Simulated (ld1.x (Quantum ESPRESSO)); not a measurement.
# A PAW potential for rhodium, from input to tests, part 2 of 2

Task: generate the file, and judge it by its errors in other configurations, its logarithmic derivatives, its ghosts and its cutoff.

ld1.x (Quantum ESPRESSO) 7.5; LDA (PW92), scalar-relativistic. Step numbers count through all parts.

## (3) Transferability test

The input, Rh.test.in:

```
 &input
   title='Rh', zed=45., rel=1, dft='PW', iswitch=2,
   config='[Kr] 4d8 5s1 5p0'
 /
 &test
   file_pseudo='Rh.UPF', nconf=10,
   configts(1)='4d8 5s1 5p0',
   configts(2)='4d8 5s0 5p0',
   configts(3)='4d7 5s0 5p0',
   configts(4)='4d6 5s0 5p0',
   configts(5)='4d8 5s0.5 5p0',
   configts(6)='4d7 5s2 5p0',
   configts(7)='4d7 5s1 5p0',
   configts(8)='4d7 5s1 5p1',
   configts(9)='4d8 5s1 5p0', lsdts(9)=1,
   configts(10)='4d8 5s0 5p0', lsdts(10)=1
 /
```

Run with:

```sh
ld1.x < Rh.test.in > Rh.test.out
```

Rh.test.out, the pseudopotential blocks, each with the warnings that came before it:

```text
     ---------------------- Testing the pseudopotential ----------------------

     Rh
     scalar relativistic calculation

     atomic number is 45.00   valence charge is  9.00
     dft =SLA  PW   NOGX NOGC   lsd =0 sic =0 latt =0  beta=0.20 tr2=1.0E-14
     mesh =1233 r(mesh) =  98.82371 xmin = -7.00 dx = 0.01250

     n l     nl             e AE (Ry)        e PS (Ry)    De AE-PS (Ry)
     3 2     4D   1( 8.00)       -0.45172       -0.45172        0.00000
     1 0     5S   1( 1.00)       -0.33703       -0.33703        0.00000
     2 1     5P   1( 0.00)       -0.07111       -0.07111        0.00000

     eps = 6.2E-15  iter =  1

     Etot =   -9559.002682 Ry,   -4779.501341 Ha, -130056.857051 eV
     Etotps =  -299.410987 Ry,    -149.705493 Ha,   -4073.694001 eV

     Ekin =     100.970454 Ry,      50.485227 Ha,    1373.773009 eV
     Encl =    -175.386632 Ry,     -87.693316 Ha,   -2386.256698 eV
     Ehrt =      42.661230 Ry,      21.330615 Ha,     580.435610 eV
     Ecxc =    -267.656038 Ry,    -133.828019 Ha,   -3641.645922 eV
     (Ecc =     -18.547339 Ry,      -9.273669 Ha,    -252.349402 eV)

     ---------------------- End of pseudopotential test ----------------------

     Warning: n=3, l=2 expected 0 nodes, found 1
     ---------------------- Testing the pseudopotential ----------------------

     Rh
     scalar relativistic calculation

     atomic number is 45.00   valence charge is  9.00
     dft =SLA  PW   NOGX NOGC   lsd =0 sic =0 latt =0  beta=0.20 tr2=1.0E-14
     mesh =1233 r(mesh) =  98.82371 xmin = -7.00 dx = 0.01250

     n l     nl             e AE (Ry)        e PS (Ry)    De AE-PS (Ry)
     3 2     4D   1( 8.00)       -1.01787       -1.01898        0.00111
     1 0     5S   1( 0.00)       -0.81653       -0.81758        0.00106
     2 1     5P   1( 0.00)       -0.46537       -0.46562        0.00025

     eps = 1.9E-15  iter =  7

     Etot =   -9558.430602 Ry,   -4779.215301 Ha, -130049.073508 eV
     Etotps =  -298.838365 Ry,    -149.419183 Ha,   -4065.903093 eV
     dEtot_ae =       0.572080 Ry
     dEtot_ps =       0.572621 Ry,   Delta E=      -0.000541 Ry

     Ekin =     101.153366 Ry,      50.576683 Ha,    1376.261657 eV
     Encl =    -170.426933 Ry,     -85.213466 Ha,   -2318.776550 eV
     Ehrt =      37.771095 Ry,      18.885547 Ha,     513.901923 eV
     Ecxc =    -267.335893 Ry,    -133.667947 Ha,   -3637.290123 eV
     (Ecc =     -18.547339 Ry,      -9.273669 Ha,    -252.349402 eV)

     ---------------------- End of pseudopotential test ----------------------

     ---------------------- Testing the pseudopotential ----------------------

     Rh
     scalar relativistic calculation

     atomic number is 45.00   valence charge is  9.00
     dft =SLA  PW   NOGX NOGC   lsd =0 sic =0 latt =0  beta=0.20 tr2=1.0E-14
     mesh =1233 r(mesh) =  98.82371 xmin = -7.00 dx = 0.01250

     n l     nl             e AE (Ry)        e PS (Ry)    De AE-PS (Ry)
     3 2     4D   1( 7.00)       -1.91017       -1.92258        0.01241  !
     1 0     5S   1( 0.00)       -1.46994       -1.47381        0.00387
     2 1     5P   1( 0.00)       -1.02336       -1.02159       -0.00178

     eps = 1.3E-15  iter =  9

     Etot =   -9556.977687 Ry,   -4778.488843 Ha, -130029.305588 eV
     Etotps =  -297.379298 Ry,    -148.689649 Ha,   -4046.051470 eV
     dEtot_ae =       2.024995 Ry
     dEtot_ps =       2.031689 Ry,   Delta E=      -0.006693 Ry

     Ekin =      98.466647 Ry,      49.233324 Ha,    1339.706983 eV
     Encl =    -160.277878 Ry,     -80.138939 Ha,   -2180.691623 eV
     Ehrt =      30.823249 Ry,      15.411625 Ha,     419.371672 eV
     Ecxc =    -266.391316 Ry,    -133.195658 Ha,   -3624.438502 eV
     (Ecc =     -18.547339 Ry,      -9.273669 Ha,    -252.349402 eV)

     ---------------------- End of pseudopotential test ----------------------

     ---------------------- Testing the pseudopotential ----------------------

     Rh
     scalar relativistic calculation

     atomic number is 45.00   valence charge is  9.00
     dft =SLA  PW   NOGX NOGC   lsd =0 sic =0 latt =0  beta=0.20 tr2=1.0E-14
     mesh =1233 r(mesh) =  98.82371 xmin = -7.00 dx = 0.01250

     n l     nl             e AE (Ry)        e PS (Ry)    De AE-PS (Ry)
     3 2     4D   1( 6.00)       -2.92028       -2.95569        0.03541  !
     1 0     5S   1( 0.00)       -2.20343       -2.21557        0.01214  !
     2 1     5P   1( 0.00)       -1.67138       -1.65044       -0.02094  !

     eps = 6.1E-16  iter =  7

     Etot =   -9554.571454 Ry,   -4777.285727 Ha, -129996.567125 eV
     Etotps =  -294.950238 Ry,    -147.475119 Ha,   -4013.002427 eV
     dEtot_ae =       4.431228 Ry
     dEtot_ps =       4.460748 Ry,   Delta E=      -0.029521 Ry

     Ekin =      93.022237 Ry,      46.511119 Ha,    1265.632011 eV
     Encl =    -146.712771 Ry,     -73.356385 Ha,   -1996.128936 eV
     Ehrt =      23.933238 Ry,      11.966619 Ha,     325.628297 eV
     Ecxc =    -265.192943 Ry,    -132.596471 Ha,   -3608.133799 eV
     (Ecc =     -18.547339 Ry,      -9.273669 Ha,    -252.349402 eV)

     ---------------------- End of pseudopotential test ----------------------

     ---------------------- Testing the pseudopotential ----------------------

     Rh
     scalar relativistic calculation

     atomic number is 45.00   valence charge is  9.00
     dft =SLA  PW   NOGX NOGC   lsd =0 sic =0 latt =0  beta=0.20 tr2=1.0E-14
     mesh =1233 r(mesh) =  98.82371 xmin = -7.00 dx = 0.01250

     n l     nl             e AE (Ry)        e PS (Ry)    De AE-PS (Ry)
     3 2     4D   1( 8.00)       -0.72379       -0.72423        0.00044
     1 0     5S   1( 0.50)       -0.56988       -0.57027        0.00039
     2 1     5P   1( 0.00)       -0.25947       -0.25953        0.00006

     eps = 3.4E-16  iter =  9

     Etot =   -9558.776723 Ry,   -4779.388361 Ha, -130053.782723 eV
     Etotps =  -299.184895 Ry,    -149.592447 Ha,   -4070.617863 eV
     dEtot_ae =       0.225959 Ry
     dEtot_ps =       0.226092 Ry,   Delta E=      -0.000133 Ry

     Ekin =     101.094573 Ry,      50.547287 Ha,    1375.461740 eV
     Encl =    -173.029150 Ry,     -86.514575 Ha,   -2354.181522 eV
     Ehrt =      40.249955 Ry,      20.124978 Ha,     547.628537 eV
     Ecxc =    -267.500272 Ry,    -133.750136 Ha,   -3639.526618 eV
     (Ecc =     -18.547339 Ry,      -9.273669 Ha,    -252.349402 eV)

     ---------------------- End of pseudopotential test ----------------------

     ---------------------- Testing the pseudopotential ----------------------

     Rh
     scalar relativistic calculation

     atomic number is 45.00   valence charge is  9.00
     dft =SLA  PW   NOGX NOGC   lsd =0 sic =0 latt =0  beta=0.20 tr2=1.0E-14
     mesh =1233 r(mesh) =  98.82371 xmin = -7.00 dx = 0.01250

     n l     nl             e AE (Ry)        e PS (Ry)    De AE-PS (Ry)
     3 2     4D   1( 7.00)       -0.64942       -0.65584        0.00642  !
     1 0     5S   1( 2.00)       -0.40942       -0.40985        0.00042
     2 1     5P   1( 0.00)       -0.10682       -0.10642       -0.00040

     eps = 8.5E-15  iter = 10

     Etot =   -9558.827136 Ry,   -4779.413568 Ha, -130054.468622 eV
     Etotps =  -299.232678 Ry,    -149.616339 Ha,   -4071.267992 eV
     dEtot_ae =       0.175546 Ry
     dEtot_ps =       0.178308 Ry,   Delta E=      -0.002762 Ry

     Ekin =      99.680385 Ry,      49.840192 Ha,    1356.220722 eV
     Encl =    -172.658056 Ry,     -86.329028 Ha,   -2349.132522 eV
     Ehrt =      40.983043 Ry,      20.491522 Ha,     557.602710 eV
     Ecxc =    -267.238050 Ry,    -133.619025 Ha,   -3635.958902 eV
     (Ecc =     -18.547339 Ry,      -9.273669 Ha,    -252.349402 eV)

     ---------------------- End of pseudopotential test ----------------------

     ---------------------- Testing the pseudopotential ----------------------

     Rh
     scalar relativistic calculation

     atomic number is 45.00   valence charge is  9.00
     dft =SLA  PW   NOGX NOGC   lsd =0 sic =0 latt =0  beta=0.20 tr2=1.0E-14
     mesh =1233 r(mesh) =  98.82371 xmin = -7.00 dx = 0.01250

     n l     nl             e AE (Ry)        e PS (Ry)    De AE-PS (Ry)
     3 2     4D   1( 7.00)       -1.24301       -1.25175        0.00873  !
     1 0     5S   1( 1.00)       -0.91730       -0.91897        0.00167
     2 1     5P   1( 0.00)       -0.53966       -0.53947       -0.00018

     eps = 3.4E-15  iter = 15

     Etot =   -9558.169028 Ry,   -4779.084514 Ha, -130045.514609 eV
     Etotps =  -298.573465 Ry,    -149.286733 Ha,   -4062.298944 eV
     dEtot_ae =       0.833654 Ry
     dEtot_ps =       0.837521 Ry,   Delta E=      -0.003867 Ry

     Ekin =      99.358548 Ry,      49.679274 Ha,    1351.841918 eV
     Encl =    -167.024055 Ry,     -83.512028 Ha,   -2272.478038 eV
     Ehrt =      35.925253 Ry,      17.962626 Ha,     488.787962 eV
     Ecxc =    -266.833211 Ry,    -133.416606 Ha,   -3630.450786 eV
     (Ecc =     -18.547339 Ry,      -9.273669 Ha,    -252.349402 eV)

     ---------------------- End of pseudopotential test ----------------------

     ---------------------- Testing the pseudopotential ----------------------

     Rh
     scalar relativistic calculation

     atomic number is 45.00   valence charge is  9.00
     dft =SLA  PW   NOGX NOGC   lsd =0 sic =0 latt =0  beta=0.20 tr2=1.0E-14
     mesh =1233 r(mesh) =  98.82371 xmin = -7.00 dx = 0.01250

     n l     nl             e AE (Ry)        e PS (Ry)    De AE-PS (Ry)
     3 2     4D   1( 7.00)       -0.76476       -0.77362        0.00886  !
     1 0     5S   1( 1.00)       -0.48738       -0.48866        0.00128
     2 1     5P   1( 1.00)       -0.16612       -0.16573       -0.00038

     eps = 7.4E-15  iter = 16

     Etot =   -9558.515660 Ry,   -4779.257830 Ha, -130050.230778 eV
     Etotps =  -298.919991 Ry,    -149.459995 Ha,   -4067.013663 eV
     dEtot_ae =       0.487022 Ry
     dEtot_ps =       0.490996 Ry,   Delta E=      -0.003974 Ry

     Ekin =      99.490960 Ry,      49.745480 Ha,    1353.643468 eV
     Encl =    -171.271448 Ry,     -85.635724 Ha,   -2330.266764 eV
     Ehrt =      39.972745 Ry,      19.986373 Ha,     543.856906 eV
     Ecxc =    -267.112248 Ry,    -133.556124 Ha,   -3634.247272 eV
     (Ecc =     -18.547339 Ry,      -9.273669 Ha,    -252.349402 eV)

     ---------------------- End of pseudopotential test ----------------------

     ---------------------- Testing the pseudopotential ----------------------

     Rh
     scalar relativistic calculation

     atomic number is 45.00   valence charge is  9.00
     dft =SLA  PW   NOGX NOGC   lsd =1 sic =0 latt =0  beta=0.20 tr2=1.0E-14
     mesh =1233 r(mesh) =  98.82371 xmin = -7.00 dx = 0.01250

     n l     nl             e AE (Ry)        e PS (Ry)    De AE-PS (Ry)
     3 2     4D   1( 5.00)       -0.49026       -0.49022       -0.00004
     1 0     5S   1( 1.00)       -0.36599       -0.36602        0.00004
     2 1     5P   1( 0.00)       -0.08705       -0.08707        0.00002
     3 2     4D   2( 3.00)       -0.39062       -0.39086        0.00024
     1 0     5S   2( 0.00)       -0.28965       -0.28964       -0.00002
     2 1     5P   2( 0.00)       -0.04361       -0.04357       -0.00003

     eps = 9.4E-15  iter =  8

     Etot =   -9559.071211 Ry,   -4779.535606 Ha, -130057.789442 eV
     Etotps =  -299.479398 Ry,    -149.739699 Ha,   -4074.624783 eV
     dEtot_ae =      -0.068529 Ry
     dEtot_ps =      -0.068411 Ry,   Delta E=      -0.000118 Ry

     Ekin =     101.058265 Ry,      50.529132 Ha,    1374.967740 eV
     Encl =    -175.534538 Ry,     -87.767269 Ha,   -2388.269052 eV
     Ehrt =      42.735042 Ry,      21.367521 Ha,     581.439863 eV
     Ecxc =    -267.738167 Ry,    -133.869083 Ha,   -3642.763334 eV
     (Ecc =     -18.547339 Ry,      -9.273669 Ha,    -252.349402 eV)

     ---------------------- End of pseudopotential test ----------------------

     ---------------------- Testing the pseudopotential ----------------------

     Rh
     scalar relativistic calculation

     atomic number is 45.00   valence charge is  9.00
     dft =SLA  PW   NOGX NOGC   lsd =1 sic =0 latt =0  beta=0.20 tr2=1.0E-14
     mesh =1233 r(mesh) =  98.82371 xmin = -7.00 dx = 0.01250

     n l     nl             e AE (Ry)        e PS (Ry)    De AE-PS (Ry)
     3 2     4D   1( 5.00)       -1.05690       -1.05781        0.00091
     1 0     5S   1( 0.00)       -0.83454       -0.83587        0.00133
     2 1     5P   1( 0.00)       -0.47574       -0.47618        0.00044
     3 2     4D   2( 3.00)       -0.96975       -0.97119        0.00144
     1 0     5S   2( 0.00)       -0.79441       -0.79530        0.00090
     2 1     5P   2( 0.00)       -0.45256       -0.45265        0.00008

     eps = 4.1E-16  iter =  9

     Etot =   -9558.474109 Ry,   -4779.237054 Ha, -130049.665445 eV
     Etotps =  -298.881619 Ry,    -149.440810 Ha,   -4066.491589 eV
     dEtot_ae =       0.528573 Ry
     dEtot_ps =       0.529368 Ry,   Delta E=      -0.000794 Ry

     Ekin =     101.248844 Ry,      50.624422 Ha,    1377.560697 eV
     Encl =    -170.536021 Ry,     -85.268011 Ha,   -2320.260774 eV
     Ehrt =      37.793852 Ry,      18.896926 Ha,     514.211552 eV
     Ecxc =    -267.388293 Ry,    -133.694147 Ha,   -3638.003064 eV
     (Ecc =     -18.547339 Ry,      -9.273669 Ha,    -252.349402 eV)

     ---------------------- End of pseudopotential test ----------------------
```

Excitation and ionisation energies from 4d8 5s1 5p0, with the error of the potential. Spin-polarised rows fill open shells by Hund's rule and count from the unpolarised reference. A star marks tests that logged a warning. The frozen-core shift comes from a second all-electron run, not shown, with the core orbitals held at their reference shape; it is that run's ΔE less the relaxed one.

| valence configuration | charge | ΔE all-electron (eV) | error AE − PS (meV) | frozen-core shift (meV) |
| --- | --- | --- | --- | --- |
| 4d8 5s0 5p0 * | +1 | 7.784 | -7.4 | +3.3 |
| 4d7 5s0 5p0 | +2 | 27.551 | -91 | +55 |
| 4d6 5s0 5p0 | +3 | 60.290 | -402 | +351 |
| 4d8 5s0.5 5p0 | +0.5 | 3.074 | -1.8 | +1.1 |
| 4d7 5s2 5p0 | 0 | 2.388 | -38 | +37 |
| 4d7 5s1 5p0 | +1 | 11.342 | -53 | +39 |
| 4d7 5s1 5p1 | 0 | 6.626 | -54 | +40 |
| 4d8 5s1 5p0 (spin-polarised) | 0 | -0.932 | -1.6 | +1.4 |
| 4d8 5s0 5p0 (spin-polarised) | +1 | 7.192 | -11 | +4.7 |

## (4) Logarithmic derivatives

Taken from the files of the generation run. The phase is arctan(r·u′/u) with u = r·R, unwrapped, with energies in Ry. A pole is an energy at which the radial function vanishes at the test radius. The pseudo phase is shifted by a multiple of π to meet the all-electron one at the reference energy. Levels narrower than the energy grid can be missing from the poles. Left out: p, where the overlap operator is not positive , so their phases aren't trusted. The last column is the largest difference on the grid between −1 and +1 Ry.

| channel | radius (bohr) | reference (Ry) | poles AE | poles PS | window around the reference with phases within 0.05 rad (Ry) | largest difference near zero (rad) |
| --- | --- | --- | --- | --- | --- | --- |
| s | 4.77 | -0.34 | -0.18, 1.87 | -0.18, 1.87 | below 3.3 | 0.004 |
| d | 4.77 | -0.45 | -0.44, 1.17, 3.61 | -0.44, 1.22, 3.63 | below 0.2 | 0.146 |

Phases (rad) along the scan:

| E (Ry) | d AE | d PS | s AE | s PS |
| --- | --- | --- | --- | --- |
| -2.00 | 1.425 | 1.425 | 1.412 | 1.412 |
| -1.52 | 1.404 | 1.404 | 1.382 | 1.382 |
| -1.04 | 1.371 | 1.371 | 1.324 | 1.324 |
| -0.56 | 1.273 | 1.274 | 1.027 | 1.027 |
| -0.08 | -1.946 | -1.940 | -1.662 | -1.662 |
| 0.40 | -3.216 | -3.071 | -2.006 | -2.006 |
| 0.88 | -4.583 | -4.560 | -4.074 | -4.072 |
| 1.36 | -4.770 | -4.756 | -4.591 | -4.591 |
| 1.84 | -4.961 | -4.938 | -4.707 | -4.707 |
| 2.32 | -6.850 | -6.757 | -4.785 | -4.785 |
| 2.80 | -7.697 | -7.697 | -4.903 | -4.902 |
| 3.28 | -7.811 | -7.811 | -5.635 | -5.606 |
| 3.76 | -7.871 | -7.868 | -7.587 | -7.578 |
| 4.24 | -7.930 | -7.920 | -7.757 | -7.753 |
| 4.72 | -8.044 | -7.996 | -7.818 | -7.815 |

## (5) Cutoff and ghost test in a Bessel basis

This step uses the generator's waves and projectors in a separate script. Basis: spherical Bessel functions vanishing at 20 bohr, q² up to the cutoff; potential fixed at the reference.

No cutoffs are read. The overlap operator is not positive in p (lowest eigenvalue -28.191), so the test is not defined there. The ghost test is not conclusive.

## (6) Outcome

The summary covers parts 1 to 2.

```
                                                quantity                      value
                                                 cutoffs             not determined
                                            bound ghosts             not determined
         largest test error (AE − PS), unpolarised tests  -402 meV, for 4d6 5s0 5p0
largest phase difference near zero energy, channels read                  0.146 rad
         lowest eigenvalue of the overlap (Bessel basis)                -28.191 (p)
```

**Reading.** The overlap operator is not positive definite in p, so a plane-wave run would break down once the basis is large enough. By total energies transferability is poor: the largest error is 402 meV on 60.3 eV, for 4d6 5s0 5p0. That test lies far up in energy; among those under 40 eV, nearer to bonding, the largest error is 91 meV. Freezing the core accounts for most of it. No cutoffs are read. Ghosts could not be judged. Near zero energy the largest phase difference among the channels read is 0.15 rad, in the d channel.

The calculation behind this took 3.8 s (wall time) on one thread of Arm Neoverse V1. The machine was shared with other jobs.
